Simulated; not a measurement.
# BrF3 (BrF3): the cost of one run

Method: DFT PBE+D3(BJ), scalar-relativistic, plane waves, PAW.

## 1. The starting structure

Symmetry: Cmc2_1, No. 36, orthorhombic system. The conventional cell has a = 5.315 Å, b = 7.305 Å, c = 6.624 Å, α = 90.00°, β = 90.00°, γ = 90.00°. Br (site symmetry m) is surrounded by 3 F at 1.71 to 1.89 Å. F (site symmetry m) has 1 Br at 1.77 Å as nearest neighbours. Around F (site symmetry m) lie 1 Br at 1.89 Å. Around F (site symmetry m) lie 1 Br at 1.71 Å.

Coordinates:

```cif
data_structure
_symmetry_space_group_name_H-M 'Cmc2_1'
_symmetry_Int_Tables_number 36
_cell_length_a 5.3150
_cell_length_b 7.3050
_cell_length_c 6.6240
_cell_angle_alpha 90.000
_cell_angle_beta 90.000
_cell_angle_gamma 90.000
_cell_volume 257.18
loop_
_atom_site_label
_atom_site_type_symbol
_atom_site_symmetry_multiplicity
_atom_site_Wyckoff_symbol
_atom_site_fract_x
_atom_site_fract_y
_atom_site_fract_z
_atom_site_occupancy
Br1 Br 4 a 0.50000 0.15850 0.92800 1
F1 F 4 a 0.50000 0.38230 0.03200 1
F2 F 4 a 0.50000 0.93580 0.78320 1
F3 F 4 a 0.50000 0.25880 0.69480 1
```

Source of the structure: the Crystallography Open Database.

(A quick probe on a coarse mesh, which set the mesh and smearing, is not shown.)

## 3. A loose first relaxation

input.yaml

```yaml
crystal:
  lattice:
    - [2.6575, -3.6525, 0.0]
    - [2.6575, 3.6525, 0.0]
    - [0.0, 0.0, 6.624]
  atoms:
    - { symbol: Br, position: [0.6585, 0.3415, 0.072] }
    - { symbol: Br, position: [0.3415, 0.6585, 0.572] }
    - { symbol: F, position: [0.8823, 0.1177, 0.968] }
    - { symbol: F, position: [0.1177, 0.8823, 0.468] }
    - { symbol: F, position: [0.4358, 0.5642, 0.2168] }
    - { symbol: F, position: [0.5642, 0.4358, 0.7168] }
    - { symbol: F, position: [0.7588, 0.2412, 0.3052] }
    - { symbol: F, position: [0.2412, 0.7588, 0.8052] }
basis:
  ecutwfc: 420
kpoints:
  mp_grid: { grid: [6, 6, 4] }
hamiltonian:
  xc: pbe
  dispersion: d3bj
scf:
  occupations: { method: gaussian, width: 0.1 }
output:
  forces: true
  stress: true
  eigenvalues: true
relax:
  adjacent_minimum: "off"
  f_tol: 0.05
  max_steps: 70
  cell: { stress_tol: 0.5 }
```

Command:

```
dft run input.yaml --threads 2 --pin off --max-ram 5120MiB --backend cpu --events-out ev --progress --plain --runs-dir out
```

Q: Estimate wall time and peak memory on 2 threads of Arm Neoverse V2, shared host.

About 91 s, with a peak of 0.43 GiB.
